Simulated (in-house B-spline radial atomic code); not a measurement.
# Cs²⁵⁺: excited configurations

Wanted: excitation energies of Cs²⁵⁺ as differences of total energies (ΔSCF).

The numbers are computed with in-house B-spline radial atomic code version 1 (Dirac-Hartree-Fock, average of configuration, Fermi nucleus, basis-set limit), except any that are marked as measured or tabulated.

## Step 1: The atom as given

```
element       : caesium (Z = 55)
charge        : +25
electrons     : 30
configuration : [Ar] 3d10 4s2
Hamiltonian   : Dirac-Coulomb
nucleus       : Fermi, rms radius 4.804 fm
```

The outer shells:

[Ar] 3d10 4s2
```
[Ar] core
3d [↑↓][↑↓][↑↓][↑↓][↑↓]
4s [↑↓]
```

The run's settings:

```ini
Z = 55
electrons = 30.0
configuration = [Ar] 3d10 4s2
hamiltonian = dirac
method = hf
spin_polarised = False
nucleus = fermi
rms_radius = 4.8041
mass_number = 133
atomic_mass = 132.905451958
speed_of_light = 137.035999084
```

The reference is known from an earlier run: -7490.722005 hartree in all. Up to eight levels, counted from the top:

```tsv
orbital	occupation	energy (eV)	<r> (bohr)
2p1/2	2	-6217.26	0.09394
2p3/2	4	-5862.33	0.09976
3s1/2	2	-1991.46	0.2929
3p1/2	2	-1841.88	0.2833
3p3/2	4	-1769.86	0.2940
3d3/2	4	-1516.91	0.2640
3d5/2	6	-1501.63	0.2675
4s1/2	2	-876.27	0.6160
```

## Step 2: Configuration [Ne] 3s2 3p5 3d10 4s2 7f1

The settings differ from step 1 so:

```diff
@@ -2,3 +2,3 @@
 electrons = 30.0
-configuration = [Ar] 3d10 4s2
+configuration = [Ne] 3s2 3p5 3d10 4s2 7f1
 hamiltonian = dirac
```

Results of the run (chosen fields of its result record, rounded):

```text
{
  "status": "converged",
  "scf [iteration, energy, orbital gradient]": [
    [1, -7355.01256897, 4.42],
    [2, -7428.4414019, 1.08],
    [3, -7431.55909025, 0.419],
    [4, -7432.06038608, 0.164],
    [5, -7432.1495607, 0.0341],
    [6, -7432.15385114, 0.000505],
    [7, -7432.15385207, 3.35e-05],
    [8, -7432.15385208, 9.61e-07],
    [9, -7432.15385208, 1.05e-08]
  ],
  "energy [hartree]": {"total": -7432.15385208, "kinetic": 7931.18170487, "nuclear": -17103.1452439, "coulomb": 1896.92651739, "exact_exchange": -157.116830419},
  "breit [hartree]": {"gaunt": 6.608343, "retardation": -0.6691239, "frequency_dependence": -0.06787093},
  "qed [hartree]": {"self_energy": 4.694102, "uehling": -0.661809, "wichmann_kroll": 0.01616654},
  "recoil [hartree]": 0.02102117,
  "total_with_corrections [hartree]": -7422.21302318,
  "orbitals [hartree, bohr; first row names the columns]": [
    ["name", "occ", "eps", "<r>"],
    ["1s1/2", 2.0, -1363.1553, 0.026097],
    ["2s1/2", 2.0, -244.36262, 0.11123],
    ["2p1/2", 2.0, -231.39509, 0.09395],
    ["2p3/2", 4.0, -218.32649, 0.099768],
    ["3s1/2", 2.0, -75.139504, 0.2914],
    ["3p1/2", 1.6667, -69.890788, 0.2813],
    ["3p3/2", 3.3333, -67.212063, 0.2918],
    ["3d3/2", 4.0, -57.976461, 0.26143],
    ["3d5/2", 6.0, -57.406383, 0.26476],
    ["4s1/2", 2.0, -33.420109, 0.607],
    ["7f5/2", 0.42857, -7.2273608, 2.4634],
    ["7f7/2", 0.57143, -7.2213949, 2.4658]
  ],
  "sum_r [bohr^k]": {"-1": 310.9713, "1": 9.19898, "2": 9.289936},
  "energy_minus_base [hartree]": 58.5681533,
  "energy_minus_base_with_corrections [hartree]": 58.4963583
}
```

Wall time 1.4 s (1 thread, shared host).

energy_minus_base is the energy less that of the reference run.

## Step 3: Configuration [Ar] 3d9 4s2 7s1

The settings differ from step 2 so:

```diff
@@ -2,3 +2,3 @@
 electrons = 30.0
-configuration = [Ne] 3s2 3p5 3d10 4s2 7f1
+configuration = [Ar] 3d9 4s2 7s1
 hamiltonian = dirac
```

Result record:

```text
{
  "status": "converged",
  "scf [iteration, energy, orbital gradient]": [
    [1, -7369.15169741, 4.49],
    [2, -7440.69296683, 0.987],
    [3, -7443.57610025, 0.397],
    [4, -7444.04504428, 0.16],
    [5, -7444.12994304, 0.0297],
    [6, -7444.13380159, 0.000232],
    [7, -7444.13380184, 2.25e-05],
    [8, -7444.13380184, 5.33e-07]
  ],
  "energy [hartree]": {"total": -7444.13380184, "kinetic": 7946.54571997, "nuclear": -17127.1781383, "coulomb": 1894.30274306, "exact_exchange": -157.804126593},
  "breit [hartree]": {"gaunt": 6.661259, "retardation": -0.6772228, "frequency_dependence": -0.06957883},
  "qed [hartree]": {"self_energy": 4.700024, "uehling": -0.6621594, "wichmann_kroll": 0.01617587},
  "recoil [hartree]": 0.0210902,
  "total_with_corrections [hartree]": -7434.14421345,
  "orbitals [hartree, bohr; first row names the columns]": [
    ["name", "occ", "eps", "<r>"],
    ["1s1/2", 2.0, -1362.8874, 0.026101],
    ["2s1/2", 2.0, -244.53393, 0.11125],
    ["2p1/2", 2.0, -231.53173, 0.093868],
    ["2p3/2", 4.0, -218.4776, 0.099668],
    ["3s1/2", 2.0, -75.415693, 0.29101],
    ["3p1/2", 2.0, -69.927599, 0.28117],
    ["3p3/2", 4.0, -67.235953, 0.29169],
    ["3d3/2", 3.6, -58.196741, 0.26094],
    ["3d5/2", 5.4, -57.622332, 0.26427],
    ["4s1/2", 2.0, -33.433333, 0.60633],
    ["7s1/2", 1.0, -8.6527251, 2.2601]
  ],
  "sum_r [bohr^k]": {"-1": 311.4083, "1": 9.011436, "2": 8.113296},
  "energy_minus_base [hartree]": 46.5882035,
  "energy_minus_base_with_corrections [hartree]": 46.565168
}
```

Run time: 0.94 s. Hardware: 1 thread, shared host.

## Step 4: Run with [Ar] 3d10 4s1 8f1

The settings differ from step 3 so:

```diff
@@ -2,3 +2,3 @@
 electrons = 30.0
-configuration = [Ar] 3d9 4s2 7s1
+configuration = [Ar] 3d10 4s1 8f1
 hamiltonian = dirac
```

Result record:

```text
{
  "status": "converged",
  "scf [iteration, energy, orbital gradient]": [
    [1, -7388.59818571, 4.3],
    [2, -7460.0332819, 1.16],
    [3, -7463.38362395, 0.447],
    [4, -7463.90902634, 0.174],
    [5, -7463.99888391, 0.0363],
    [6, -7464.0036937, 0.000364],
    [7, -7464.00369412, 8.64e-06],
    [8, -7464.00369412, 3.31e-07]
  ],
  "energy [hartree]": {"total": -7464.00369412, "kinetic": 7963.36911844, "nuclear": -17196.8904687, "coulomb": 1930.79477752, "exact_exchange": -161.277121333},
  "breit [hartree]": {"gaunt": 6.674788, "retardation": -0.6794689, "frequency_dependence": -0.06964313},
  "qed [hartree]": {"self_energy": 4.679516, "uehling": -0.6595091, "wichmann_kroll": 0.01611192},
  "recoil [hartree]": 0.02099027,
  "total_with_corrections [hartree]": -7454.02090901,
  "orbitals [hartree, bohr; first row names the columns]": [
    ["name", "occ", "eps", "<r>"],
    ["1s1/2", 2.0, -1361.3829, 0.0261],
    ["2s1/2", 2.0, -242.93163, 0.11132],
    ["2p1/2", 2.0, -229.95386, 0.093919],
    ["2p3/2", 4.0, -216.90374, 0.099733],
    ["3s1/2", 2.0, -74.443712, 0.29303],
    ["3p1/2", 2.0, -68.992856, 0.28292],
    ["3p3/2", 4.0, -66.338063, 0.29356],
    ["3d3/2", 4.0, -57.076188, 0.26347],
    ["3d5/2", 6.0, -56.511842, 0.26687],
    ["4s1/2", 1.0, -33.257715, 0.61105],
    ["8f5/2", 0.42857, -5.4776496, 3.3251],
    ["8f7/2", 0.57143, -5.4737547, 3.3278]
  ],
  "sum_r [bohr^k]": {"-1": 312.6757, "1": 9.780567, "2": 14.60658},
  "energy_minus_base [hartree]": 26.7183113,
  "energy_minus_base_with_corrections [hartree]": 26.6884724
}
```

It took 1.3 s on 1 thread, shared host.

## Step 5: Configuration [Ne] 3s2 3p5 3d10 4s2 5f1

The settings differ from step 4 so:

```diff
@@ -2,3 +2,3 @@
 electrons = 30.0
-configuration = [Ar] 3d10 4s1 8f1
+configuration = [Ne] 3s2 3p5 3d10 4s2 5f1
 hamiltonian = dirac
```

Result record:

```text
{
  "status": "converged",
  "scf [iteration, energy, orbital gradient]": [
    [1, -7362.33789584, 4.42],
    [2, -7435.55866643, 1.08],
    [3, -7438.72652183, 0.419],
    [4, -7439.23415825, 0.164],
    [5, -7439.32384911, 0.0344],
    [6, -7439.32825562, 0.000503],
    [7, -7439.32825657, 3.41e-05],
    [8, -7439.32825657, 9.44e-07],
    [9, -7439.32825657, 3e-08]
  ],
  "energy [hartree]": {"total": -7439.32825657, "kinetic": 7938.3231593, "nuclear": -17133.1146444, "coulomb": 1912.70244783, "exact_exchange": -157.239219325},
  "breit [hartree]": {"gaunt": 6.609007, "retardation": -0.6693897, "frequency_dependence": -0.06786499},
  "qed [hartree]": {"self_energy": 4.693861, "uehling": -0.6617804, "wichmann_kroll": 0.01616585},
  "recoil [hartree]": 0.02103085,
  "total_with_corrections [hartree]": -7429.38722634,
  "orbitals [hartree, bohr; first row names the columns]": [
    ["name", "occ", "eps", "<r>"],
    ["1s1/2", 2.0, -1362.6074, 0.026097],
    ["2s1/2", 2.0, -243.80807, 0.11123],
    ["2p1/2", 2.0, -230.84192, 0.093949],
    ["2p3/2", 4.0, -217.7729, 0.099767],
    ["3s1/2", 2.0, -74.598026, 0.2915],
    ["3p1/2", 1.6667, -69.348955, 0.28141],
    ["3p3/2", 3.3333, -66.672393, 0.29193],
    ["3d3/2", 4.0, -57.433595, 0.26157],
    ["3d5/2", 6.0, -56.863961, 0.26491],
    ["4s1/2", 2.0, -32.960935, 0.60814],
    ["5f5/2", 0.42857, -14.408305, 1.1152],
    ["5f7/2", 0.57143, -14.39309, 1.117]
  ],
  "sum_r [bohr^k]": {"-1": 311.5162, "1": 7.854945, "2": 3.841406},
  "energy_minus_base [hartree]": 51.3937488,
  "energy_minus_base_with_corrections [hartree]": 51.3221551
}
```

It took 1.1 s on 1 thread, shared host.

## Step 6: Run with [Ar] 3d9 4s2 8g1

The settings differ from step 5 so:

```diff
@@ -2,3 +2,3 @@
 electrons = 30.0
-configuration = [Ne] 3s2 3p5 3d10 4s2 5f1
+configuration = [Ar] 3d9 4s2 8g1
 hamiltonian = dirac
```

Result record:

```text
{
  "status": "converged",
  "scf [iteration, energy, orbital gradient]": [
    [1, -7365.68206054, 4.43],
    [2, -7437.42642046, 0.95],
    [3, -7440.26275284, 0.383],
    [4, -7440.72614441, 0.155],
    [5, -7440.81065462, 0.0294],
    [6, -7440.81441699, 0.00036],
    [7, -7440.81441734, 2.83e-05],
    [8, -7440.81441734, 6.97e-07],
    [9, -7440.81441734, 1.65e-08]
  ],
  "energy [hartree]": {"total": -7440.81441734, "kinetic": 7942.9037411, "nuclear": -17115.6022548, "coulomb": 1889.62932385, "exact_exchange": -157.745227468},
  "breit [hartree]": {"gaunt": 6.658636, "retardation": -0.6768926, "frequency_dependence": -0.06960392},
  "qed [hartree]": {"self_energy": 4.697993, "uehling": -0.6618947, "wichmann_kroll": 0.0161695},
  "recoil [hartree]": 0.02107817,
  "total_with_corrections [hartree]": -7430.82893206,
  "orbitals [hartree, bohr; first row names the columns]": [
    ["name", "occ", "eps", "<r>"],
    ["1s1/2", 2.0, -1363.0761, 0.026101],
    ["2s1/2", 2.0, -244.70314, 0.11125],
    ["2p1/2", 2.0, -231.70643, 0.093865],
    ["2p3/2", 4.0, -218.65135, 0.099665],
    ["3s1/2", 2.0, -75.563381, 0.29099],
    ["3p1/2", 2.0, -70.079573, 0.28113],
    ["3p3/2", 4.0, -67.386986, 0.29164],
    ["3d3/2", 3.6, -58.351746, 0.26089],
    ["3d5/2", 5.4, -57.777016, 0.26421],
    ["4s1/2", 2.0, -33.562104, 0.60632],
    ["8g7/2", 0.44444, -5.3339851, 3.2658],
    ["8g9/2", 0.55556, -5.3327049, 3.2668]
  ],
  "sum_r [bohr^k]": {"-1": 311.1978, "1": 10.01681, "2": 14.48965},
  "energy_minus_base [hartree]": 49.907588,
  "energy_minus_base_with_corrections [hartree]": 49.8804494
}
```

It took 1.5 s on 1 thread, shared host.

## Step 7: Energies above the reference

| net move | configuration | energy above the reference (eV) | with Breit, QED, recoil (eV) | largest <r> (bohr) |
| --- | --- | --- | --- | --- |
| 4s → 8f | [Ar] 3d10 4s1 8f1 | 727.04 | 726.23 | 3.33 |
| 3d → 7s | [Ar] 3d9 4s2 7s1 | 1267.73 | 1267.10 | 2.26 |
| 3d → 8g | [Ar] 3d9 4s2 8g1 | 1358.05 | 1357.32 | 3.27 |
| 3p → 5f | [Ne] 3s2 3p5 3d10 4s2 5f1 | 1398.50 | 1396.55 | 1.12 |
| 3p → 7f | [Ne] 3s2 3p5 3d10 4s2 7f1 | 1593.72 | 1591.77 | 2.47 |

Quantum defects of the promoted electron, δ = n − ζ/√(−2ε) with ζ = 26 and ε its orbital energy in hartree:

| promotion | δ |
| --- | --- |
| 4s → 8f | 0.143 |
| 3d → 7s | 0.750 |
| 3d → 8g | 0.039 |
| 3p → 5f | 0.155 |
| 3p → 7f | 0.160 |

At the bottom stands 4s → 8f (727.04 eV), at the top 3p → 7f (1593.72 eV). Koopmans' estimate of the ionisation threshold is 876.27 eV; 4 configurations exceed it by over 2 % and could autoionise. These are averages over configurations, without correlation, not spectroscopic levels.
